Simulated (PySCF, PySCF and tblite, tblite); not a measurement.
# C5H9FO: conformers and averaged spectra, part 4 of 4

PySCF and tblite. Atoms count from 0. The steps go on from the part before.

### 23 Couplings, conformer 4: B3LYP/pcJ-1+pcSseg-1

What the job is given:

```
{"job": {"xc": "B3LYP", "basis": {"default": "pcSseg-1", "H": "pcJ-1", "F": "pcJ-1"}, "nuclei": ["H", "F", "P", "Si", "B"], "kind": "j"}, "charge": 0, "multiplicity": 1}
F     -0.987156    -1.272570     1.421999
C     -1.074133    -1.026189     0.059709
C     -1.325658     0.465547    -0.151648
C     -0.011717     1.223773    -0.353403
C      1.101111     0.525299     0.414156
C      1.282528    -0.882098    -0.141570
O      0.060000    -1.477580    -0.562405
H     -1.901235    -1.644829    -0.322772
H     -1.988491     0.597687    -1.020113
H     -1.873132     0.834019     0.729351
H      0.248072     1.243705    -1.425339
H     -0.118369     2.272442    -0.038360
H      2.054598     1.070398     0.339775
H      0.834924     0.478380     1.482263
H      1.919789    -0.858068    -1.040388
H      1.771272    -1.540972     0.597336
```

What it wrote:

```text
coarse grid: 13184 points
cycle   1  E = -370.8195284340  dE =  8.389e-01  |g| = 7.854e-01  |ddm| = 3.062e+00
cycle   2  E = -370.7139299400  dE =  1.056e-01  |g| = 1.135e+00  |ddm| = 1.306e+00
cycle   3  E = -370.9276647981  dE = -2.137e-01  |g| = 8.609e-02  |ddm| = 8.294e-01
cycle   4  E = -370.9287449833  dE = -1.080e-03  |g| = 4.480e-02  |ddm| = 8.917e-02
cycle   5  E = -370.9291476427  dE = -4.027e-04  |g| = 1.012e-02  |ddm| = 3.928e-02
cycle   6  E = -370.9291619774  dE = -1.433e-05  |g| = 4.273e-03  |ddm| = 9.025e-03
cycle   7  E = -370.9291650793  dE = -3.102e-06  |g| = 4.133e-04  |ddm| = 2.764e-03
final grid: 127200 points
cycle   8  E = -370.9994704460  dE = -8.116e-05  |g| = 7.316e-03  |ddm| = 2.982e-02
cycle   9  E = -370.9994592388  dE =  1.121e-05  |g| = 1.066e-02  |ddm| = 1.196e-02
cycle  10  E = -370.9994814605  dE = -2.222e-05  |g| = 6.129e-04  |ddm| = 6.967e-03
cycle  11  E = -370.9994815065  dE = -4.602e-08  |g| = 3.455e-04  |ddm| = 7.624e-04
cycle  12  E = -370.9994815293  dE = -2.280e-08  |g| = 4.619e-05  |ddm| = 2.962e-04
cycle  13  E = -370.9994815297  dE = -3.477e-10  |g| = 1.984e-05  |ddm| = 4.524e-05
converged SCF energy = -370.9994815297

Indirect spin-spin couplings (Hz)
  i      j    bonds     total        FC       PSO       DSO        SD
  0 F    7 H    2     59.549    61.134     2.768    -0.690    -3.664
  0 F    8 H    3     37.558    39.108     0.378    -1.683    -0.245
  0 F    9 H    3     19.743    19.413     0.426     0.804    -0.900
  0 F   10 H    4      4.153     4.441     1.306    -1.446    -0.149
  0 F   12 H    5      2.563     2.755     0.983    -1.167    -0.009
  0 F   13 H    5      6.575     7.633    -2.702     1.626     0.018
  0 F   14 H    4     -0.527    -0.422     1.828    -1.713    -0.221
  0 F   15 H    4      5.471     5.434    -0.285     0.458    -0.136
  7 H    8 H    3      6.988     6.882    -0.608     0.713         -
  7 H    9 H    3      0.004     0.164     0.775    -0.934         -
  7 H   10 H    4     -0.520    -0.304     0.901    -1.118         -
  7 H   12 H    5      0.155     0.476     1.683    -2.003         -
  7 H   13 H    5     -0.342    -0.041     1.470    -1.771         -
  7 H   14 H    4     -0.571    -0.272     1.656    -1.955         -
  7 H   15 H    4     -1.023    -0.695     1.546    -1.874         -
  8 H    9 H    2    -16.129   -16.156     1.793    -1.766         -
  8 H   10 H    3      9.886     9.818    -0.462     0.529         -
  8 H   11 H    3      0.416     0.606     0.810    -1.001         -
  8 H   12 H    4      1.559     1.798     1.494    -1.733         -
  8 H   13 H    4     -0.432    -0.168     1.447    -1.711         -
  8 H   15 H    5     -0.331    -0.028     1.532    -1.835         -
  9 H   10 H    3     11.857    12.200     2.001    -2.343         -
  9 H   11 H    3     10.477    10.432    -0.345     0.391         -
  9 H   12 H    4     -0.756    -0.537     1.218    -1.437         -
  9 H   13 H    4     -0.184    -0.267    -0.815     0.897         -
  9 H   14 H    5     -0.276     0.010     1.484    -1.770         -
  9 H   15 H    5      0.484     0.732     1.130    -1.378         -
 10 H   11 H    2    -14.825   -14.822     1.845    -1.848         -
 10 H   12 H    3      3.231     3.311     0.239    -0.319         -
 10 H   13 H    3     16.176    16.547     2.208    -2.579         -
 10 H   15 H    4     -0.539    -0.264     1.426    -1.702         -
 11 H   12 H    3      4.471     4.553     0.171    -0.253         -
 11 H   13 H    3      3.187     3.268     0.182    -0.262         -
 11 H   14 H    4     -0.696    -0.480     1.203    -1.419         -
 11 H   15 H    4      1.500     1.735     1.522    -1.758         -
 12 H   13 H    2    -14.610   -14.627     1.797    -1.779         -
 12 H   14 H    3      7.484     7.431    -0.278     0.332         -
 12 H   15 H    3      0.251     0.388     0.622    -0.760         -
 13 H   14 H    3     13.448    13.849     2.043    -2.444         -
 13 H   15 H    3      8.565     8.515    -0.484     0.533         -
 14 H   15 H    2    -11.371   -11.275     1.724    -1.820         -
```

It took 41 s on 1 thread of Arm Neoverse V2, shared host; peak memory 0.96 GiB.

Key values: HOMO -7.45 eV, LUMO 0.98 eV; dipole 1.94 D.

### 24 The ensemble: properties at PBE0/pcSseg-1

What the job is given:

```
{"job": {"study": "conf", "smiles": "F[C@H]1CCCCO1", "search": {"seed": 6900, "n_embed": 90, "ff_keep": 14, "window": 4.0, "nmax": 7, "temps": [180, 230, 298.15, 330, 400], "t_ref": 298.15, "order": 0.001, "geom": true}, "level": {"nmr": {"xc": "PBE0", "basis": "pcSseg-1"}, "sp": {"xc": "PBE0", "basis": "def2-TZVP"}, "j": {"xc": "B3LYP", "basis": {"default": "pcSseg-1", "H": "pcJ-1", "F": "pcJ-1"}, "nuclei": ["H", "F", "P", "Si", "B"], "top": 4}}, "kind": "conf"}, "charge": 0, "multiplicity": 1}
F      1.194479     1.767211     0.595133
C      1.094415     0.932769    -0.505201
C      1.272911    -0.497841    -0.030360
C      0.085108    -0.933864     0.819025
C     -1.211662    -0.652736     0.067272
C     -1.250458     0.797529    -0.380392
O     -0.104411     1.146315    -1.141409
H      1.878961     1.237298    -1.216510
H      1.358154    -1.135440    -0.925816
H      2.221716    -0.575640     0.521487
H      0.168325    -1.999467     1.082688
H      0.092904    -0.368770     1.766164
H     -1.277606    -1.305420    -0.820462
H     -2.092249    -0.868185     0.693516
H     -2.112330     0.998149    -1.031915
H     -1.325856     1.467038     0.495371
```

What it wrote:

```text
conformer  sym    E(xTB)   E(DFT)   G(298.15 K)  weight  dipole/D
    1     C1      0.000    0.000    0.000   0.9698    1.968
    2     C1      3.699    3.981    3.792   0.0016    2.439
    3     C1      3.739    2.293    2.125   0.0269    3.009
    4     C1      3.921    4.789    4.448   0.0005    1.905
    5     C1      4.178    4.284    3.986   0.0012    2.309

mean shielding (ppm) by class
class atoms           180 K      230 K   298.15 K      330 K      400 K
  0 F  0            337.358    337.254    336.933    336.697    335.986
  1 C  1             77.262     77.235     77.162     77.115     76.996
  2 C  2            152.517    152.508    152.491    152.485    152.482
  3 C  3            165.153    165.123     165.05    165.008    164.916
  4 C  4            157.434    157.438    157.454     157.47    157.524
  5 C  5            122.914    122.877    122.779     122.72    122.575
  6 O  6            247.209    247.187    247.138    247.114    247.078
  7 H  7             25.835     25.839     25.848     25.853     25.867
  8 H  8             29.886     29.884      29.88     29.877     29.869
  9 H  9             29.679     29.681     29.685     29.687     29.694
 10 H  10            29.847     29.848     29.851     29.852     29.857
 11 H  11            29.428     29.429     29.433     29.435     29.442
 12 H  12            29.673     29.677     29.687     29.693     29.709
 13 H  13            30.044     30.042     30.038     30.034     30.023
 14 H  14            27.701     27.703     27.707     27.709     27.715
 15 H  15            27.286     27.286     27.286     27.286     27.288
```

The search (ETKDG and KDG, MMFF94s, GFN2-xTB) embedded 90 structures, kept 6 distinct ones after the force field and 5 after xTB; 5 were carried on (window 4.0 kcal/mol at the search's own energies). Energies: PBE0/def2-TZVP with D3(BJ).

Conformer by conformer (298 K):

| no. | group | mirror pair | ΔE xTB | ΔE DFT | ΔG | weight (%) | μ (D) | A, B, C (GHz) |
| --- | --- | --- | --- | --- | --- | --- | --- | --- |
| 1 | C1 | no | 0.00 | 0.00 | 0.00 | 97.0 | 1.97 | 3.79, 2.81, 2.11 |
| 2 | C1 | no | 3.70 | 3.98 | 3.79 | 0.2 | 2.44 | 4.46, 2.44, 1.86 |
| 3 | C1 | no | 3.74 | 2.29 | 2.12 | 2.7 | 3.01 | 4.61, 2.37, 1.71 |
| 4 | C1 | no | 3.92 | 4.79 | 4.45 | 0.1 | 1.91 | 3.60, 2.89, 2.23 |
| 5 | C1 | no | 4.18 | 4.28 | 3.99 | 0.1 | 2.31 | 3.54, 2.91, 2.26 |

Energies in kcal/mol. ΔG holds xTB vibrations and rotation, symmetry numbers and mirror pairs.

Weights (%) by temperature:

| no. | 180 K | 230 K | 298 K | 330 K | 400 K |
| --- | --- | --- | --- | --- | --- |
| 1 | 99.7 | 99.0 | 97.0 | 95.6 | 91.7 |
| 3 | 0.2 | 0.9 | 2.7 | 3.8 | 6.5 |
| 2 | 0.0 | 0.0 | 0.2 | 0.3 | 0.8 |
| 5 | 0.0 | 0.0 | 0.1 | 0.2 | 0.7 |
| 4 | 0.0 | 0.0 | 0.1 | 0.1 | 0.4 |

How the weights hang on the way they are made:

| scheme | 1 | 3 | 2 | 5 | 4 | mean μ (D) |
| --- | --- | --- | --- | --- | --- | --- |
| DFT free energy | 97 | 3 | 0 | 0 | 0 | 2.00 |
| DFT energy, symmetry counted | 98 | 2 | 0 | 0 | 0 | 1.99 |
| DFT energy alone | 98 | 2 | 0 | 0 | 0 | 1.99 |
| xTB energy, symmetry counted | 99 | 0 | 0 | 0 | 0 | 1.97 |
| xTB free energy | 99 | 0 | 0 | 0 | 0 | 1.97 |
| lowest conformer only | 100 | 0 | 0 | 0 | 0 | 1.97 |
| equal weights | 20 | 20 | 20 | 20 | 20 | 2.33 |
| conformers found from three starts alone | 0 | 0 | 58 | 42 | 0 | 2.38 |

Shifts against references run at the same level (13C TMS 184.4, 1H TMS 31.27, 17O H2O 334.6, 19F CFCl3 177.2 ppm of shielding), by class of atoms, at 298 K:

| atoms | environment | no. 1 | no. 3 | no. 2 | average |
| --- | --- | --- | --- | --- | --- |
| C1 | sp3 CH bonded to F and O | 107.1 | 111.1 | 108.7 | 107.2 |
| C5 | sp3 CH2 bonded to O | 61.5 | 67.2 | 57.4 | 61.6 |
| C2 | sp3 CH2 in a ring | 31.9 | 33.4 | 28.9 | 31.9 |
| C4 | sp3 CH2 in a ring | 27.0 | 26.7 | 23.5 | 27.0 |
| C3 | sp3 CH2 in a ring | 19.2 | 23.8 | 16.4 | 19.4 |
| H7 | hydrogen on an sp3 CH bonded to F and O | 5.43 | 4.91 | 5.48 | 5.42 |
| H15 | hydrogen on an sp3 CH2 bonded to O | 3.98 | 4.01 | 3.68 | 3.98 |
| H14 | hydrogen on an sp3 CH2 bonded to O | 3.57 | 3.33 | 3.63 | 3.56 |
| H11 | hydrogen on an sp3 CH2 in a ring | 1.84 | 1.69 | 1.44 | 1.83 |
| H9 | hydrogen on an sp3 CH2 in a ring | 1.59 | 1.35 | 1.43 | 1.58 |
| H12 | hydrogen on an sp3 CH2 in a ring | 1.59 | 1.05 | 1.77 | 1.58 |
| H10 | hydrogen on an sp3 CH2 in a ring | 1.42 | 1.27 | 1.23 | 1.42 |
| H8 | hydrogen on an sp3 CH2 in a ring | 1.38 | 1.58 | 1.74 | 1.39 |
| H13 | hydrogen on an sp3 CH2 in a ring | 1.22 | 1.41 | 1.25 | 1.23 |
| F0 | fluorine on an sp3 carbon | -160.1 | -146.3 | -142.1 | -159.7 |
| O6 | ether oxygen | 87.3 | 90.9 | 80.5 | 87.4 |

Couplings (Hz, B3LYP/pcJ-1+pcSseg-1; one pair named for each class, the eight largest averages at most for each number of bonds), from conformers that hold 100 % of the weight:

| pair | bonds | no. 1 | no. 3 | no. 2 | average |
| --- | --- | --- | --- | --- | --- |
| F0–H7 | 2 | 58.5 | 58.6 | 67.8 | 58.5 |
| H8–H9 | 2 | -14.9 | -14.0 | -15.7 | -14.9 |
| H12–H13 | 2 | -14.8 | -14.8 | -14.4 | -14.8 |
| H10–H11 | 2 | -14.7 | -15.3 | -15.2 | -14.8 |
| H14–H15 | 2 | -13.0 | -13.4 | -13.8 | -13.0 |
| F0–H8 | 3 | 36.2 | 1.1 | 0.0 | 35.2 |
| H8–H11 | 3 | 14.9 | 3.3 | 3.9 | 14.6 |
| H11–H12 | 3 | 14.6 | 2.8 | 0.5 | 14.3 |
| H12–H15 | 3 | 14.2 | 1.5 | 12.4 | 13.8 |
| H12–H14 | 3 | 5.6 | 2.6 | 10.8 | 5.5 |
| H8–H10 | 3 | 5.2 | 4.3 | 3.5 | 5.1 |
| H9–H11 | 3 | 4.5 | 4.9 | 3.9 | 4.5 |
| H10–H12 | 3 | 4.3 | 4.6 | 10.6 | 4.3 |
| H10–H14 | 4 | 1.6 | 0.0 | -0.7 | 1.6 |
| H9–H13 | 4 | 1.4 | 0.0 | 0.0 | 1.4 |
| H7–H15 | 4 | -1.1 | -0.8 | -1.2 | -1.1 |
| F0–H15 | 4 | 0.9 | 0.0 | 3.9 | 0.9 |
| H7–H11 | 4 | -0.8 | -0.8 | -0.7 | -0.8 |
| H7–H14 | 4 | -0.8 | 0.2 | -0.3 | -0.8 |
| F0–H10 | 4 | -0.7 | -1.7 | -1.7 | -0.8 |
| H10–H15 | 4 | -0.7 | -0.6 | -0.5 | -0.7 |

Effective distances for nuclear Overhauser effects, ⟨r⁻⁶⟩^(−1/6) as a mean over all pairs of two classes, so longer than the nearest pair where a class holds remote atoms (Å): H10···H11 1.77; H12···H13 1.77; H8···H9 1.78; H14···H15 1.78; H7···H8 2.45; H12···H14 2.46; H13···H15 2.47; H9···H11 2.48.

### 25 What came out

What follows sums up all 4 parts.

```
                           quantity                                                     value
                         conformers       5; the first in weight is no. 1 (C1), 97 % at 298 K
            root-mean-square dipole                                                    2.00 D
averaged 13C shifts (PBE0/pcSseg-1)                         107.2, 61.6, 31.9, 27.0, 19.4 ppm
 averaged 1H shifts (PBE0/pcSseg-1)  5.42, 3.98, 3.56, 1.83, 1.58, 1.58, 1.42, 1.39, 1.23 ppm
averaged 19F shifts (PBE0/pcSseg-1)                                                -159.7 ppm
```

In words: Conformer 1 leads with 97 % at 298 K, and its share goes from 100 % at 180 K to 92 % at 400 K. Among vicinal couplings, F0–H8 differs most between the conformers listed (36.2 for no. 1, 1.1 for no. 3, 0.0 for no. 2; average 35.2 Hz).
